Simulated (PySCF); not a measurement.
**C₆H₁₂O₂: a tour of settings**

Aim: see how C₆H₁₂O₂ (`CCOCCC(C)=O`) answers to the choice of functional, basis, grid and SCF options.

The runs use PySCF 2.14.0, with density-fitted response routines of our own; the level of theory stands in each step. All values are computed, except where a source is named. Atoms count from 0, in the outputs and in this text.

## 1. The molecule as given

20 atoms, charge 0, multiplicity 1; geometry from: GFN2-xTB, altered.

Bonds of the start (Å): O2–C3 1.41, C3–C4 1.53, C4–C5 1.52, C5–C6 1.50, C5–O7 1.21, C0–H8 1.09, C0–H9 1.09, C0–H10 1.09, C3–H13 1.10, C3–H14 1.10, C4–H15 1.09, C4–H16 1.09, C6–H17 1.09, C6–H18 1.09, C6–H19 1.09.

## 2. Shielding tensors: PBE0/pcSseg-1

What the job is given:

```
{"job": {"kind": "nmr", "xc": "PBE0", "basis": "pcSseg-1", "pop": false, "gauge": [2, 0, 0], "scf": {"max_cycle": 56}}, "charge": 0, "multiplicity": 1}
C     -2.882326    -0.628804    -0.361816
C      1.127096     0.217523    -2.410597
O     -0.422645    -0.559051    -0.218576
C     -0.275027     0.367594     0.834706
C      1.160447     0.293226     1.370130
C      2.109267     0.875205     0.337270
C      2.632468    -0.121916    -0.654469
O      2.374569     2.050386     0.308284
H     -3.084583     0.100558     0.418913
H     -2.870900    -1.622319     0.079746
H     -3.682002    -0.578502    -1.095532
H     -1.534612     0.684609    -1.430377
H     -1.404335    -1.035709    -1.881904
H     -0.974868     0.136055     1.650601
H     -0.482392     1.386973     0.476636
H      1.401157    -0.747951     1.578580
H      1.215966     0.884823     2.284282
H      1.789871    -0.677318    -1.061355
H      3.287142    -0.827040    -0.146108
H      3.183507     0.376555    -1.447305
```

With the program's defaults for keys left out, this is: common gauge origin PBE0/pcSseg-1 NMR shielding, non-relativistic, gas phase.

Command:

```sh
$ OMP_NUM_THREADS=1 python probes_run.py task.json out
```

The driver reads the jobs from task.json and runs them one after another.

The program printed:

```text
final grid: 154128 points
cycle   1  E = -384.1191333000  dE =  1.328e+00  |g| = 1.582e+00  |ddm| = 3.772e+00
cycle   2  E = -372.5126460632  dE =  1.161e+01  |g| = 5.646e+00  |ddm| = 7.224e+00
cycle   3  E = -380.1013378664  dE = -7.589e+00  |g| = 3.459e+00  |ddm| = 5.983e+00
cycle   4  E = -384.8492873899  dE = -4.748e+00  |g| = 9.604e-01  |ddm| = 2.489e+00
cycle   5  E = -381.9138029952  dE =  2.935e+00  |g| = 3.183e+00  |ddm| = 2.351e+00
cycle   6  E = -384.5810316673  dE = -2.667e+00  |g| = 1.329e+00  |ddm| = 1.825e+00
cycle   7  E = -384.8783752586  dE = -2.973e-01  |g| = 8.786e-01  |ddm| = 4.184e-01
cycle   8  E = -385.0837886278  dE = -2.054e-01  |g| = 3.214e-01  |ddm| = 5.341e-01
cycle   9  E = -385.0960964391  dE = -1.231e-02  |g| = 3.019e-01  |ddm| = 8.401e-01
cycle  10  E = -385.1316646907  dE = -3.557e-02  |g| = 7.479e-02  |ddm| = 5.194e-01
cycle  11  E = -385.1338086967  dE = -2.144e-03  |g| = 2.715e-02  |ddm| = 1.339e-01
cycle  12  E = -385.1340851855  dE = -2.765e-04  |g| = 1.129e-02  |ddm| = 4.334e-02
cycle  13  E = -385.1341369579  dE = -5.177e-05  |g| = 7.258e-03  |ddm| = 2.224e-02
cycle  14  E = -385.1341611113  dE = -2.415e-05  |g| = 3.624e-03  |ddm| = 1.495e-02
cycle  15  E = -385.1341732257  dE = -1.211e-05  |g| = 1.438e-03  |ddm| = 1.248e-02
cycle  16  E = -385.1341762042  dE = -2.979e-06  |g| = 5.904e-04  |ddm| = 6.893e-03
cycle  17  E = -385.1341767075  dE = -5.033e-07  |g| = 2.251e-04  |ddm| = 3.755e-03
cycle  18  E = -385.1341767622  dE = -5.478e-08  |g| = 1.132e-04  |ddm| = 8.662e-04
cycle  19  E = -385.1341767714  dE = -9.156e-09  |g| = 8.641e-05  |ddm| = 2.851e-04
cycle  20  E = -385.1341767851  dE = -1.372e-08  |g| = 4.184e-05  |ddm| = 6.029e-04
cycle  21  E = -385.1341767867  dE = -1.562e-09  |g| = 3.623e-05  |ddm| = 1.357e-04
cycle  22  E = -385.1341767884  dE = -1.674e-09  |g| = 1.629e-05  |ddm| = 1.654e-04
cycle  23  E = -385.1341767888  dE = -4.472e-10  |g| = 1.105e-05  |ddm| = 8.966e-05
converged SCF energy = -385.1341767888

GIAO shielding tensors (ppm)
atom      isotropic    diamagn.    paramagn.     s11        s22        s33       span
  0 C       22.701     283.849    -261.148   -137.769     23.265    182.606    320.375
  1 C    -2993.019     326.531   -3319.550 -21452.659     85.886  12387.716  33840.376
  2 O    -2379.618     539.290   -2918.908  -6049.029  -1450.331    360.505   6409.534
  3 C       92.144     397.857    -305.713     48.587     80.369    147.476     98.889
  4 C      177.121     438.941    -261.820    153.642    169.189    208.530     54.887
  5 C       15.269     517.654    -502.386    -96.654    -40.237    182.696    279.350
  6 C      438.736     433.833       4.903    153.484    362.954    799.770    646.286
  7 O     -334.662     435.555    -770.218   -988.267   -336.191    320.471   1308.737
  8 H       15.046     -18.872      33.918    -21.385     10.458     56.065     77.450
  9 H       11.325     -18.900      30.225    -24.707      6.457     52.224     76.931
 10 H      -21.296    -196.763     175.467    -58.630    -35.709     30.449     89.079
 11 H      -12.476      60.735     -73.211    -57.757      3.128     17.201     74.958
 12 H      -18.408      48.696     -67.104    -63.097     -3.163     11.037     74.134
 13 H       17.952     -32.239      50.191     -7.765     12.243     49.377     57.143
 14 H       26.120      69.557     -43.437      6.097     17.981     54.282     48.185
 15 H       57.210     141.505     -84.295     43.884     52.545     75.200     31.316
 16 H       35.582      24.218      11.364     17.932     27.709     61.105     43.173
 17 H      212.104     191.107      20.997     76.305    239.191    320.814    244.509
 18 H       69.538     105.889     -36.351     45.616     74.429     88.569     42.953
 19 H       67.830      72.846      -5.016     31.120     63.223    109.147     78.028
```

It took 26 s on 1 thread of AMD EPYC 7R13, shared host; peak memory 0.79 GiB.

The run ended normally, but its values are not to be used for the molecule: one atom of the first bond was moved so that the bond is 3.0 times as long; a common gauge origin replaces GIAOs, so the shieldings depend on where the origin lies.

## 3. J couplings: B3LYP/pcseg-1

What the job is given:

```
{"job": {"kind": "j", "xc": "B3LYP", "basis": "pcseg-1", "scf": {"max_cycle": 83}}, "charge": 0, "multiplicity": 1}
C     -3.747024    -0.817445    -0.470361
C     -2.009608    -0.450704    -1.358166
O     -0.549438    -0.726766    -0.284149
C     -0.357535     0.477872     1.085118
C      1.508581     0.381194     1.781169
C      2.742047     1.137767     0.438451
C      3.422208    -0.158491    -0.850810
O      3.086940     2.665502     0.400769
H     -4.009958     0.130725     0.544587
H     -3.732170    -2.109015     0.103670
H     -4.786603    -0.752053    -1.424192
H     -1.994996     0.889992    -1.859490
H     -1.825636    -1.346422    -2.446475
H     -1.267328     0.176872     2.145781
H     -0.627110     1.803065     0.619627
H      1.821504    -0.972336     2.052154
H      1.580756     1.150270     2.969567
H      2.326832    -0.880513    -1.379762
H      4.273285    -1.075152    -0.189940
H      4.138559     0.489522    -1.881497
```

With the program's defaults for keys left out, this is: B3LYP/pcseg-1 indirect spin-spin coupling, non-relativistic, gas phase.

The program printed:

```text
final grid: 154128 points
cycle   1  E = -384.8825270199  dE = -1.487e+00  |g| = 1.358e+00  |ddm| = 3.510e+00
cycle   2  E = -375.1316500095  dE =  9.751e+00  |g| = 5.107e+00  |ddm| = 6.209e+00
cycle   3  E = -385.2665174134  dE = -1.013e+01  |g| = 5.127e-01  |ddm| = 5.882e+00
cycle   4  E = -385.2672719617  dE = -7.545e-04  |g| = 5.597e-01  |ddm| = 9.384e-01
cycle   5  E = -385.3354091695  dE = -6.814e-02  |g| = 3.191e-01  |ddm| = 5.205e-01
cycle   6  E = -385.3558991065  dE = -2.049e-02  |g| = 6.423e-02  |ddm| = 2.543e-01
cycle   7  E = -385.3566342670  dE = -7.352e-04  |g| = 3.306e-02  |ddm| = 7.448e-02
cycle   8  E = -385.3569376175  dE = -3.034e-04  |g| = 7.541e-03  |ddm| = 3.306e-02
cycle   9  E = -385.3569512174  dE = -1.360e-05  |g| = 3.822e-03  |ddm| = 1.017e-02
cycle  10  E = -385.3569555076  dE = -4.290e-06  |g| = 1.005e-03  |ddm| = 4.348e-03
cycle  11  E = -385.3569557500  dE = -2.424e-07  |g| = 5.144e-04  |ddm| = 1.193e-03
cycle  12  E = -385.3569558227  dE = -7.269e-08  |g| = 1.176e-04  |ddm| = 5.097e-04
cycle  13  E = -385.3569558269  dE = -4.249e-09  |g| = 6.882e-05  |ddm| = 2.146e-04
cycle  14  E = -385.3569558274  dE = -4.740e-10  |g| = 6.111e-05  |ddm| = 9.712e-05
cycle  15  E = -385.3569558280  dE = -5.815e-10  |g| = 3.851e-05  |ddm| = 6.168e-05
cycle  16  E = -385.3569558284  dE = -4.153e-10  |g| = 3.798e-06  |ddm| = 3.298e-05
converged SCF energy = -385.3569558284

Indirect spin-spin couplings (Hz)
  i      j    bonds     total        FC       PSO       DSO        SD
  0 C    1 C    1     54.688    55.289    -0.676     0.075         -
  0 C    2 O    2     -1.608    -1.658     0.051    -0.001         -
  0 C    3 C    3     -0.826    -0.833     0.003     0.005         -
  0 C    8 H    1    186.990   186.176     0.658     0.156         -
  0 C    9 H    1    191.196   190.417     0.631     0.148         -
  0 C   10 H    1    178.853   178.025     0.689     0.138         -
  0 C   11 H    2     13.762    13.803     0.024    -0.066         -
  0 C   12 H    2      9.598     9.649     0.023    -0.074         -
  0 C   13 H    4     -0.265    -0.314    -0.033     0.082         -
  1 C    2 O    1     35.346    34.062     1.340    -0.056         -
  1 C    3 C    2    -18.916   -18.736    -0.176    -0.003         -
  1 C    4 C    3      6.063     6.095    -0.006    -0.026         -
  1 C    5 C    4     -1.637    -1.642     0.009    -0.004         -
  1 C    6 C    5      0.217     0.218     0.005    -0.006         -
  1 C    7 O    5     -0.524    -0.521    -0.009     0.007         -
  1 C    8 H    2     -0.508    -0.430    -0.026    -0.052         -
  1 C    9 H    2     -1.156    -1.107     0.001    -0.050         -
  1 C   10 H    2      4.017     3.968     0.103    -0.054         -
  1 C   11 H    1    188.983   188.555     0.165     0.263         -
  1 C   12 H    1    208.425   208.043     0.131     0.251         -
  1 C   13 H    3     -1.694    -1.671     0.015    -0.037         -
  1 C   14 H    3      1.040     1.017    -0.040     0.063         -
  1 C   15 H    4     -0.529    -0.499     0.077    -0.108         -
  1 C   16 H    4      1.169     1.214     0.079    -0.124         -
  1 C   18 H    6     -0.254    -0.230     0.050    -0.075         -
  2 O    3 C    1     39.331    38.789     0.601    -0.060         -
  2 O    4 C    2     -5.690    -5.748     0.069    -0.011         -
  2 O    5 C    3      1.494     1.505     0.003    -0.014         -
  2 O    6 C    4     -1.045    -1.064     0.030    -0.011         -
  2 O    8 H    3     -0.180    -0.086    -0.105     0.011         -
  2 O    9 H    3     -0.202    -0.125    -0.063    -0.013         -
  2 O   10 H    3     -0.673    -0.815     0.050     0.091         -
  2 O   11 H    2     -0.283    -0.298    -0.016     0.031         -
  2 O   12 H    2    -13.176   -13.032    -0.151     0.007         -
  2 O   13 H    2     -2.357    -2.357    -0.027     0.027         -
  2 O   14 H    2     -0.204    -0.110    -0.117     0.022         -
  2 O   15 H    3      0.420     0.563    -0.095    -0.048         -
  2 O   16 H    3     -4.097    -4.117    -0.062     0.082         -
  2 O   17 H    5      0.658     0.658     0.135    -0.135         -
  2 O   19 H    5     -0.263    -0.278    -0.007     0.022         -
  3 C    4 C    1     53.931    54.803    -0.967     0.095         -
  3 C    5 C    2    -43.497   -43.387    -0.144     0.034         -
  3 C    6 C    3      2.411     2.450    -0.040    -0.000         -
  3 C    7 O    3    -13.742   -13.636    -0.109     0.002         -
  3 C    8 H    4      0.216     0.166    -0.056     0.106         -
  3 C    9 H    4      0.204     0.208     0.017    -0.021         -
  3 C   10 H    4     -1.593    -1.552     0.073    -0.114         -
  3 C   11 H    3      1.284     1.255    -0.007     0.036         -
  3 C   12 H    3     14.346    14.433     0.126    -0.213         -
  3 C   13 H    1    194.251   193.838     0.126     0.287         -
  3 C   14 H    1    193.360   192.931     0.128     0.301         -
  3 C   15 H    2     -3.220    -3.203    -0.016    -0.001         -
  3 C   16 H    2      4.583     4.553     0.033    -0.003         -
  3 C   17 H    4     -3.249    -3.291    -0.018     0.060         -
  3 C   18 H    4     -5.856    -5.832     0.048    -0.071         -
  3 C   19 H    4      0.296     0.335     0.050    -0.090         -
  4 C    5 C    1     30.210    31.847    -1.746     0.109         -
  4 C    6 C    2     38.400    38.608    -0.216     0.009         -
  4 C    7 O    2      4.561     3.482     1.070     0.008         -
  4 C   10 H    5      0.379     0.413     0.060    -0.094         -
  4 C   11 H    4     -0.690    -0.671     0.044    -0.063         -
  4 C   12 H    4      2.059     2.099     0.065    -0.106         -
  4 C   13 H    2     12.025    12.046    -0.004    -0.017         -
  4 C   14 H    2      5.424     5.466    -0.035    -0.006         -
  4 C   15 H    1    186.698   186.101     0.348     0.249         -
  4 C   16 H    1    190.108   189.536     0.335     0.237         -
  4 C   17 H    3     -0.296    -0.315    -0.043     0.062         -
  4 C   18 H    3      0.200     0.185     0.002     0.013         -
  4 C   19 H    3     12.330    12.389     0.097    -0.156         -
  5 C    6 C    1     36.584    38.443    -1.958     0.098         -
  5 C    7 O    1    -27.715   -55.269    27.598    -0.044         -
  5 C   11 H    5      0.207     0.166     0.008     0.032         -
  5 C   12 H    5     -0.801    -0.801     0.029    -0.029         -
  5 C   13 H    3      1.721     1.752     0.085    -0.116         -
  5 C   14 H    3      1.013     0.935    -0.040     0.118         -
  5 C   15 H    2     -3.617    -3.440    -0.200     0.023         -
  5 C   16 H    2     -4.762    -4.561    -0.213     0.012         -
  5 C   17 H    2    -28.742   -28.669    -0.109     0.035         -
  5 C   18 H    2    -36.976   -36.947    -0.037     0.008         -
  5 C   19 H    2     -2.208    -1.923    -0.263    -0.022         -
  6 C    7 O    2      7.070     4.662     2.395     0.013         -
  6 C   13 H    4      5.241     5.282     0.077    -0.119         -
  6 C   14 H    4     -0.670    -0.657     0.028    -0.042         -
  6 C   15 H    3     -1.446    -1.494    -0.018     0.066         -
  6 C   16 H    3     10.014    10.069     0.097    -0.152         -
  6 C   17 H    1    195.997   195.286     0.526     0.185         -
  6 C   18 H    1    184.764   183.974     0.623     0.167         -
  6 C   19 H    1    198.571   197.877     0.536     0.158         -
  7 O   12 H    6     -0.206    -0.212    -0.029     0.035         -
  7 O   13 H    4     -3.832    -3.828    -0.067     0.063         -
  7 O   14 H    4      0.549     0.576     0.012    -0.039         -
  7 O   15 H    3     -3.851    -4.175     0.213     0.111         -
  7 O   16 H    3     -1.612    -1.912     0.298     0.002         -
  7 O   17 H    3    -11.132   -11.435     0.208     0.096         -
  7 O   18 H    3    -13.560   -13.797     0.146     0.090         -
  7 O   19 H    3      0.328    -0.237     0.557     0.007         -
  8 H    9 H    2     -1.631    -1.323     0.795    -1.104         -
  8 H   10 H    2     -1.780    -1.464     0.818    -1.135         -
  8 H   11 H    3     -2.484    -2.458     0.067    -0.093         -
  8 H   12 H    3     15.308    15.756     0.658    -1.106         -
  8 H   13 H    5      0.426     0.110    -0.525     0.841         -
  8 H   14 H    5      0.167     0.009    -0.247     0.404         -
  9 H   10 H    2     -2.176    -1.842     0.831    -1.165         -
  9 H   11 H    3     15.232    15.669     0.661    -1.097         -
  9 H   12 H    3     -2.337    -2.272     0.147    -0.212         -
  9 H   13 H    5      0.185     0.083    -0.178     0.280         -
 10 H   11 H    3     -1.139    -1.082     0.142    -0.198         -
 10 H   12 H    3     -1.278    -1.253     0.097    -0.122         -
 10 H   13 H    5     -0.671    -0.521     0.245    -0.395         -
 10 H   14 H    5     -0.179    -0.064     0.194    -0.308         -
 10 H   15 H    6     -0.167    -0.035     0.219    -0.351         -
 11 H   12 H    2      9.941    10.170     0.661    -0.890         -
 11 H   14 H    4      1.417     1.084    -0.532     0.864         -
 11 H   16 H    5     -0.546    -0.420     0.221    -0.347         -
 12 H   13 H    4      0.621     0.912     0.451    -0.743         -
 12 H   14 H    4     -1.267    -1.020     0.377    -0.624         -
 12 H   15 H    5     -0.417    -0.298     0.188    -0.307         -
 12 H   16 H    5      1.480     1.680     0.333    -0.533         -
 13 H   14 H    2     19.446    19.618     0.581    -0.753         -
 13 H   15 H    3     -2.324    -2.304     0.109    -0.129         -
 13 H   16 H    3     -1.687    -1.755    -0.022     0.090         -
 13 H   17 H    5     -0.966    -0.810     0.254    -0.410         -
 13 H   18 H    5     -2.226    -2.077     0.268    -0.417         -
 13 H   19 H    5      1.040     1.249     0.347    -0.557         -
 14 H   15 H    3     12.436    12.828     0.616    -1.008         -
 14 H   16 H    3     -1.559    -1.553     0.091    -0.097         -
 14 H   18 H    5      0.164     0.345     0.305    -0.486         -
 14 H   19 H    5     -0.238    -0.139     0.154    -0.253         -
 15 H   16 H    2      5.591     5.821     0.730    -0.961         -
 15 H   17 H    4     -1.122    -1.273    -0.204     0.355         -
 15 H   18 H    4     -0.332    -0.545    -0.329     0.542         -
 15 H   19 H    4     -1.228    -1.004     0.373    -0.596         -
 16 H   17 H    4     -1.907    -1.662     0.395    -0.640         -
 16 H   18 H    4     -0.636    -0.493     0.248    -0.391         -
 16 H   19 H    4      4.063     4.327     0.419    -0.683         -
 17 H   18 H    2     -9.765    -9.523     0.750    -0.991         -
 17 H   19 H    2      0.872     1.185     0.784    -1.098         -
 18 H   19 H    2     -1.708    -1.393     0.813    -1.128         -
```

Wall time 34 s (1 thread of AMD EPYC 7R13, shared host); peak memory 0.88 GiB.

The run ended normally, but its values are not to be used for the molecule: all coordinates were scaled by 1.3; the reference is near a triplet instability, so Fermi-contact and spin-dipole terms are unreliable.

[end of part 1 of 3]
